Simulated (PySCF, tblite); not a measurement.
**C4H6Ge2S: geometry, infrared bands and NMR shifts**

Aim: predict the infrared bands and NMR shifts of C4H6Ge2S (`C#[C][GeH]([C]#C)[S][GeH3]`).

The runs use tblite 0.8.0 and PySCF 2.14.0, with density-fitted response routines of our own; the level of theory stands in each step. All values are computed, except where a source is named. Atoms count from 0, in the outputs and in this text.

### 1 Starting geometry

13 atoms, charge 0, multiplicity 1; geometry from: force field or distance geometry start.

Bonds of the start (Å): C0–C1 1.21, C1–Ge2 1.90, Ge2–C3 1.90, C3–C4 1.22, Ge2–S5 2.20, S5–Ge6 2.21, C0–H7 1.07, Ge2–H8 1.56, C4–H9 1.06, Ge6–H10 1.56, Ge6–H11 1.55, Ge6–H12 1.58.

### 2 Geometry optimisation with GFN2-xTB

The job: settings as JSON, then the geometry in Å.

```
{"job": {"kind": "relax", "xc": "GFN2-xTB", "basis": "xTB"}, "charge": 0, "multiplicity": 1}
C     -2.530800     1.485500     1.117100
C     -1.887700     1.059700     0.187300
Ge    -0.853800     0.346200    -1.232500
C     -0.774300    -1.548000    -1.141000
C     -0.735800    -2.761800    -1.068600
S      1.162100     1.230500    -1.325400
Ge     2.493700     0.518000     0.290300
H     -3.111500     1.858500     1.937000
H     -1.571800     0.658000    -2.580200
H     -0.689000    -3.820200    -1.031000
H      3.685500    -0.229600    -0.373200
H      3.083900     1.690100     1.111700
H      1.725200    -0.486400     1.229500
```

Command:

```
> OMP_NUM_THREADS=1 python probes_run.py task.json out
```

One launch serves the whole session: the jobs run in the order shown.

Log:

```text
step      E/eV     max force
  0    -505.99864    1.609
  1    -506.01003    3.591
  2    -506.08126    0.473
  3    -506.09819    0.403
  4    -506.11278    0.482
  5    -506.11428    1.105
  6    -506.12415    0.276
  7    -506.13027    0.234
  8    -506.13422    0.301
  9    -506.13845    0.211
 10    -506.14286    0.164
 11    -506.14605    0.136
 12    -506.14771    0.111
 13    -506.14894    0.113
 14    -506.15057    0.132
 15    -506.15281    0.168
 16    -506.15496    0.149
 17    -506.15621    0.099
 18    -506.15679    0.067
 19    -506.15733    0.085
 20    -506.15829    0.106
 21    -506.16006    0.185
 22    -506.16261    0.211
 23    -506.16484    0.138
 24    -506.16611    0.093
 25    -506.16702    0.080
 26    -506.16823    0.136
 27    -506.17036    0.190
 28    -506.17313    0.184
 29    -506.17514    0.118
 30    -506.17599    0.052
 31    -506.17634    0.051
 32    -506.17671    0.052
 33    -506.17745    0.095
 34    -506.17862    0.130
 35    -506.18008    0.122
 36    -506.18132    0.095
 37    -506.18219    0.070
 38    -506.18304    0.092
 39    -506.18443    0.141
 40    -506.18640    0.186
 41    -506.18830    0.177
 42    -506.18959    0.115
 43    -506.19021    0.056
 44    -506.19051    0.064
 45    -506.19090    0.059
 46    -506.19128    0.053
 47    -506.19155    0.053
 48    -506.19169    0.036
 49    -506.19181    0.034
 50    -506.19202    0.049
 51    -506.19231    0.049
 52    -506.19256    0.036
 53    -506.19269    0.026
 54    -506.19276    0.023
 55    -506.19283    0.027
 56    -506.19295    0.041
 57    -506.19314    0.058
 58    -506.19331    0.055
 59    -506.19341    0.036
 60    -506.19346    0.019
 61    -506.19349    0.018
 62    -506.19354    0.032
 63    -506.19361    0.043
 64    -506.19368    0.042
 65    -506.19373    0.027
 66    -506.19378    0.021
 67    -506.19382    0.019
 68    -506.19386    0.029
 69    -506.19392    0.040
 70    -506.19403    0.044
 71    -506.19422    0.046
 72    -506.19443    0.046
 73    -506.19459    0.029
 74    -506.19468    0.021
 75    -506.19475    0.021
 76    -506.19487    0.032
 77    -506.19512    0.053
 78    -506.19554    0.075
 79    -506.19602    0.072
 80    -506.19629    0.038
 81    -506.19640    0.022
 82    -506.19646    0.022
 83    -506.19653    0.031
 84    -506.19664    0.041
 85    -506.19675    0.035
 86    -506.19681    0.018
 87    -506.19684    0.012
 88    -506.19685    0.012
 89    -506.19688    0.015
 90    -506.19691    0.020
 91    -506.19697    0.022
 92    -506.19704    0.019
 93    -506.19710    0.018
 94    -506.19715    0.022
 95    -506.19721    0.029
 96    -506.19732    0.038
 97    -506.19759    0.050
 98    -506.19823    0.071
 99    -506.19916    0.132
100    -506.19982    0.109
101    -506.20068    0.154
102    -506.20153    0.125
103    -506.20210    0.055
104    -506.20263    0.107
105    -506.20343    0.084
106    -506.20468    0.134
107    -506.20663    0.091
108    -506.20699    0.129
109    -506.20726    0.092
110    -506.20766    0.050
111    -506.20786    0.040
112    -506.20844    0.072
113    -506.20884    0.080
114    -506.20964    0.103
115    -506.21071    0.089
116    -506.21155    0.075
117    -506.21190    0.055
118    -506.21235    0.096
119    -506.21259    0.051
120    -506.21282    0.042
121    -506.21317    0.060
122    -506.21361    0.068
123    -506.21424    0.057
124    -506.21497    0.067
125    -506.21562    0.110
126    -506.21575    0.100
127    -506.21683    0.075
128    -506.21749    0.057
129    -506.21906    0.132
130    -506.21939    0.075
131    -506.21974    0.038
132    -506.21995    0.038
133    -506.22015    0.032
134    -506.22037    0.031
135    -506.22048    0.026
136    -506.22059    0.021
137    -506.22073    0.022
138    -506.22086    0.025
139    -506.22099    0.030
140    -506.22114    0.029
141    -506.22130    0.025
142    -506.22147    0.023
143    -506.22161    0.029
144    -506.22166    0.040
145    -506.22183    0.034
146    -506.22197    0.027
147    -506.22246    0.027
148    -506.22297    0.040
149    -506.22326    0.061
150    -506.22362    0.035
151    -506.22376    0.021
152    -506.22385    0.013
153    -506.22387    0.016
154    -506.22390    0.020
155    -506.22392    0.018
156    -506.22395    0.014
157    -506.22396    0.009
```

Relaxation path: (not every step is listed)

| step | energy from step 0 (eV) | largest force (eV/Å) |
| --- | --- | --- |
| 0 | 0.0000 | 1.6095 |
| 1 | -0.0114 | 3.5907 |
| 2 | -0.0826 | 0.4728 |
| 3 | -0.0995 | 0.4035 |
| 4 | -0.1141 | 0.4819 |
| 5 | -0.1156 | 1.1046 |
| 6 | -0.1255 | 0.2758 |
| 7 | -0.1316 | 0.2340 |
| 8 | -0.1356 | 0.3011 |
| 22 | -0.1640 | 0.2108 |
| 36 | -0.1827 | 0.0954 |
| 50 | -0.1934 | 0.0491 |
| 64 | -0.1950 | 0.0423 |
| 78 | -0.1969 | 0.0751 |
| 92 | -0.1984 | 0.0186 |
| 106 | -0.2060 | 0.1336 |
| 120 | -0.2142 | 0.0424 |
| 134 | -0.2217 | 0.0314 |
| 148 | -0.2243 | 0.0403 |
| 152 | -0.2252 | 0.0127 |
| 153 | -0.2252 | 0.0163 |
| 154 | -0.2253 | 0.0195 |
| 155 | -0.2253 | 0.0181 |
| 156 | -0.2253 | 0.0136 |
| 157 | -0.2253 | 0.0091 |

Close pairs (by a distance rule), those that changed most:

| bond | before (Å) | after (Å) | change (Å) |
| --- | --- | --- | --- |
| Ge6–H12 | 1.575 | 1.502 | -0.074 |
| Ge6–H10 | 1.555 | 1.502 | -0.054 |
| Ge6–H11 | 1.548 | 1.497 | -0.051 |
| Ge2–H8 | 1.559 | 1.508 | -0.050 |
| Ge2–S5 | 2.203 | 2.227 | +0.024 |
| C0–H7 | 1.072 | 1.053 | -0.018 |
| S5–Ge6 | 2.212 | 2.198 | -0.014 |
| C3–C4 | 1.217 | 1.203 | -0.014 |

The next job starts from the end point, and lists it.

### 3 Harmonic vibrations with GFN2-xTB

The job: settings as JSON, then the geometry in Å.

```
{"job": {"kind": "ir", "xc": "GFN2-xTB", "basis": "xTB"}, "charge": 0, "multiplicity": 1}
C     -2.144928     1.196714     1.269413
C     -1.664215     0.835815     0.227362
Ge    -0.784420     0.305307    -1.379219
C     -0.629869    -1.594857    -1.341025
C     -0.457995    -2.785039    -1.311379
S      1.222510     1.256321    -1.543144
Ge     2.073332     0.679539     0.399254
H     -2.593400     1.505697     2.171222
H     -1.574127     0.743020    -2.587334
H     -0.332576    -3.830794    -1.291315
H      2.039712    -0.807326     0.607677
H      3.492513     1.155723     0.362789
H      1.349073     1.340366     1.536725
```

Log:

```text
mode    cm-1     km/mol
  1      14.5      0.65
  2      53.7      0.15
  3      70.3      0.06
  4      73.6      0.55
  5      93.2      1.84
  6     103.4      0.03
  7     193.7      1.69
  8     247.3      8.22
  9     270.8     36.09
 10     303.6     30.69
 11     352.5     14.17
 12     395.4     84.69
 13     481.9     24.75
 14     492.3     62.26
 15     516.7     53.62
 16     520.0     53.42
 17     625.4    128.18
 18     629.8    108.75
 19     671.3      9.95
 20     675.7     49.69
 21     679.8    152.84
 22     683.5     69.61
 23     755.0    515.95
 24     819.4    133.34
 25     836.9    114.79
 26    1923.8     26.70
 27    1930.0    408.32
 28    2003.9    398.53
 29    2042.7    390.36
 30    2177.7     31.73
 31    2180.5     12.91
 32    3341.0      0.70
 33    3341.8      0.65
```

The strongest bands and the atoms that carry them (share of the mass-weighted mode):

| cm⁻¹ | km/mol | atoms |
| --- | --- | --- |
| 625 | 128.2 | H8 79 % |
| 680 | 152.8 | H7 46 %, H9 30 % |
| 755 | 516.0 | H11 38 %, H10 29 %, H12 29 % |
| 819 | 133.3 | H11 55 %, H10 25 %, H12 19 % |
| 837 | 114.8 | H12 47 %, H10 41 %, H11 10 % |
| 1930 | 408.3 | H8 56 %, H10 17 %, H12 16 % |
| 2004 | 398.5 | H12 51 %, H10 47 % |
| 2043 | 390.4 | H11 79 %, H10 10 % |

### 4 NMR shieldings: PBE0/pcSseg-1

Settings changed since step 3:

```diff
@@ -1,2 +1,2 @@
-{"job": {"kind": "ir", "xc": "GFN2-xTB", "basis": "xTB"}, "charge": 0, "multiplicity": 1}
+{"job": {"kind": "nmr", "xc": "PBE0", "basis": "pcSseg-1"}, "charge": 0, "multiplicity": 1}
 C     -2.144928     1.196714     1.269413
```

With the program's defaults for keys left out, this is: GIAO PBE0/pcSseg-1 NMR shielding, non-relativistic, gas phase.

Log:

```text
coarse grid: 56704 points
cycle   1  E = -4706.6508073063  dE = -5.528e-01  |g| = 1.322e+00  |ddm| = 4.017e+00
cycle   2  E = -4706.5950127330  dE =  5.579e-02  |g| = 1.388e+00  |ddm| = 1.731e+00
cycle   3  E = -4706.7998847484  dE = -2.049e-01  |g| = 1.369e-01  |ddm| = 1.047e+00
cycle   4  E = -4706.7996214941  dE =  2.633e-04  |g| = 1.202e-01  |ddm| = 2.038e-01
cycle   5  E = -4706.8032513787  dE = -3.630e-03  |g| = 1.868e-02  |ddm| = 9.346e-02
cycle   6  E = -4706.8033320485  dE = -8.067e-05  |g| = 4.113e-03  |ddm| = 2.170e-02
cycle   7  E = -4706.8033369074  dE = -4.859e-06  |g| = 1.083e-03  |ddm| = 6.216e-03
final grid: 114888 points
cycle   8  E = -4706.8033398123  dE =  2.567e-07  |g| = 1.495e-03  |ddm| = 3.454e-03
cycle   9  E = -4706.8033386601  dE =  1.152e-06  |g| = 2.565e-03  |ddm| = 4.140e-03
cycle  10  E = -4706.8033403621  dE = -1.702e-06  |g| = 5.700e-04  |ddm| = 2.383e-03
cycle  11  E = -4706.8033404446  dE = -8.251e-08  |g| = 5.799e-05  |ddm| = 4.950e-04
cycle  12  E = -4706.8033404455  dE = -8.422e-10  |g| = 1.710e-05  |ddm| = 6.804e-05
converged SCF energy = -4706.8033404455

GIAO shielding tensors (ppm)
atom      isotropic    diamagn.    paramagn.     s11        s22        s33       span
  0 C       82.262     259.637    -177.375     -4.312      4.761    246.337    250.649
  1 C      101.371     269.551    -168.180      1.071     11.629    291.413    290.342
  2 Ge    1445.076    2751.729   -1306.653   1356.605   1427.097   1551.527    194.922
  3 C      100.342     269.039    -168.697     -1.823     10.707    292.141    293.964
  4 C       83.815     259.730    -175.915     -3.058      5.580    248.924    251.981
  5 S      790.519    1057.496    -266.977    694.948    786.686    889.922    194.974
  6 Ge    1501.979    2757.337   -1255.358   1379.030   1467.144   1659.764    280.734
  7 H       29.630      33.234      -3.604     24.058     24.633     40.198     16.140
  8 H       26.223      24.562       1.661     19.467     20.097     39.105     19.638
  9 H       29.709      33.163      -3.454     24.158     24.581     40.388     16.230
 10 H       27.020      30.538      -3.518     19.371     23.639     38.050     18.679
 11 H       27.279      28.672      -1.393     19.919     21.747     40.171     20.252
 12 H       27.007      30.354      -3.346     19.418     23.324     38.279     18.861
```

Wall time 90 s (1 thread of Intel Xeon at 2.50GHz, shared host); peak memory 1 GiB.

The references, computed at this level on geometries of the same kind, shield at (ppm): ¹H TMS 31.72, ¹³C TMS 186.9, ³³S CS2 504, ⁷³Ge GeMe4 1331. Their shielding less the atom's gives the shift. The references are single molecules in the gas phase. Atoms listed in one row are averaged.

| atoms | environment | σ (ppm) | δ (ppm) |
| --- | --- | --- | --- |
| C0, C4 | terminal alkyne carbon | 83.0 | 103.9 |
| C1, C3 | alkyne carbon | 100.9 | 86.1 |
| H8 | hydrogen on a germanium bonded to 2 C, S | 26.22 | 5.49 |
| H10, H11, H12 | hydrogen on a germanium bonded to S | 27.10 | 4.61 |
| H7, H9 | hydrogen on a terminal alkyne carbon | 29.67 | 2.05 |
| Ge2 | germanium bonded to 2 C, S, H | 1445 | -114 |
| Ge6 | germanium bonded to S, 3 H | 1502 | -171 |
| S5 | sulfur bonded to 2 Ge | 791 | -287 |

Charges from the same density, by scheme (e):

| atoms | Mulliken | IAO | Hirshfeld | ESP fit |
| --- | --- | --- | --- | --- |
| C0, C4 | -0.29 | -0.18 | -0.08 | -0.35 |
| C1, C3 | -0.17 | -0.31 | -0.16 | -0.07 |
| Ge2 | 0.86 | 0.78 | 0.39 | 0.30 |
| S5 | -0.36 | -0.38 | -0.17 | -0.25 |
| Ge6 | 0.17 | 0.44 | 0.28 | 0.17 |

Mayer bond orders: C0–C1 2.70, C1–Ge2 0.79, Ge2–C3 0.78, C3–C4 2.70, Ge2–S5 1.03, S5–Ge6 0.97.

### 5 Outcome

```
                                                               quantity                 value
                              strongest single infrared mode (GFN2-xTB)  755 cm⁻¹, 516 km/mol
                                           zero-point energy (GFN2-xTB)         42.2 kcal/mol
¹³C shifts against TMS (PBE0/pcSseg-1, means over atoms taken as alike)       103.9, 86.1 ppm
 ¹H shifts against TMS (PBE0/pcSseg-1, means over atoms taken as alike)  5.49, 4.61, 2.05 ppm
                              ⁷³Ge shifts against GeMe4 (PBE0/pcSseg-1)        -114, -171 ppm
                                 ³³S shifts against CS2 (PBE0/pcSseg-1)              -287 ppm
```

**Reading.** The optimisation took 157 steps and gained 0.225 eV; among the close pairs (by a distance rule), Ge6–H12 changed most, from 1.575 to 1.502 Å. All 33 modes are real, so the xTB geometry is a minimum. The strongest single mode, at 755 cm⁻¹, has its largest shares on H11, H10 and H12 (the list is cut at 3 atoms). Unscaled tight-binding wavenumbers are off by several per cent, some by more. Its intensities can rank the bands wrongly. Spin-orbit coupling is left out, which matters for shieldings and couplings at and beside the heavy atoms.
